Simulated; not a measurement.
# SiCl2: the cost of one run

Method: DFT PBE, scalar-relativistic, plane waves, PAW.

1 further run of the same task is left out (it didn't finish). Runs told in other sessions of the task aren't counted.

### Step 1. The starting structure

It takes space group I4/mmm (No. 139, tetragonal). The conventional cell has a = 3.329 Å, b = 3.329 Å, c = 14.032 Å, α = 90.00°, β = 90.00°, γ = 90.00°. Si (site symmetry 4/mmm) is surrounded by 8 Cl at 2.82 Å. Around Cl (site symmetry 4mm) lie 4 Si at 2.82 Å and 1 Cl at 3.09 Å.

Structure file:

```cif
data_structure
_symmetry_space_group_name_H-M 'I4/mmm'
_symmetry_Int_Tables_number 139
_cell_length_a 3.3293
_cell_length_b 3.3293
_cell_length_c 14.0317
_cell_angle_alpha 90.000
_cell_angle_beta 90.000
_cell_angle_gamma 90.000
_cell_volume 155.53
loop_
_atom_site_label
_atom_site_type_symbol
_atom_site_symmetry_multiplicity
_atom_site_Wyckoff_symbol
_atom_site_fract_x
_atom_site_fract_y
_atom_site_fract_z
_atom_site_occupancy
Si1 Si 2 a 0.00000 0.00000 0.00000 1
Cl1 Cl 4 e 0.50000 0.50000 0.11028 1
```

It is the end of an earlier relaxation with the same method, from a database cell with other species swapped in; it needn't be the stable form of this composition. At a tolerance of 0.02 Å it has space group I4/mmm (No. 139); it has 25.92 Å³/atom, an uncorrected energy of -0.25 eV/atom over the elements.

### Step 2. Bands, states and charges

Input file input.yaml:

```yaml
crystal:
  lattice:
    - [-1.6646591714, 1.6646591714, 7.0158469977]
    - [1.6646591714, -1.6646591714, 7.0158469977]
    - [1.6646591714, 1.6646591714, -7.0158469977]
  atoms:
    - { symbol: Si, position: [0.0, 0.0, 0.0] }
    - { symbol: Cl, position: [0.6102783053, 0.6102783053, 0.0] }
    - { symbol: Cl, position: [0.3897216947, 0.3897216947, 0.0] }
basis:
  ecutwfc: 420
kpoints:
  mp_grid: { grid: [12, 12, 12] }
  band_path:
    path:
      - [[0.0, 0.0, 0.0], [0.0, 0.0, 0.5], [0.25, 0.25, 0.25], [0.0, 0.5, 0.0], [0.0, 0.0, 0.0], [0.5, 0.5, -0.5], [0.26407442, 0.73592558, -0.26407442]]
      - [[-0.26407442, 0.26407442, 0.26407442], [0.0, 0.0, 0.0]]
      - [[0.0, 0.0, 0.5], [-0.02814884, 0.02814884, 0.5]]
      - [[0.5, 0.5, -0.02814884], [0.5, 0.5, -0.5]]
    npoints: 14
hamiltonian:
  xc: pbe
scf:
  occupations: { method: gaussian, width: 0.02 }
  n_extra_bands: 7
output:
  forces: true
  stress: true
  eigenvalues: true
  populations: true
  dos: { projected: true, de: 0.02, nscf_kmesh: { grid: [18, 18, 18] } }
  bader: true
  write_density: true
  write_potential: true
  elf: true
  volumetric_format: npy
```

Command:

```sh
$ dft run input.yaml --threads 1 --pin off --max-ram 2560MiB --backend cpu --events-out ev --progress --plain --runs-dir out
```

What time and memory should one allow on 1 thread of Intel Xeon at 2.50GHz (Skylake/Cascade Lake), shared host?

About 99 s, with a peak of 0.62 GiB.
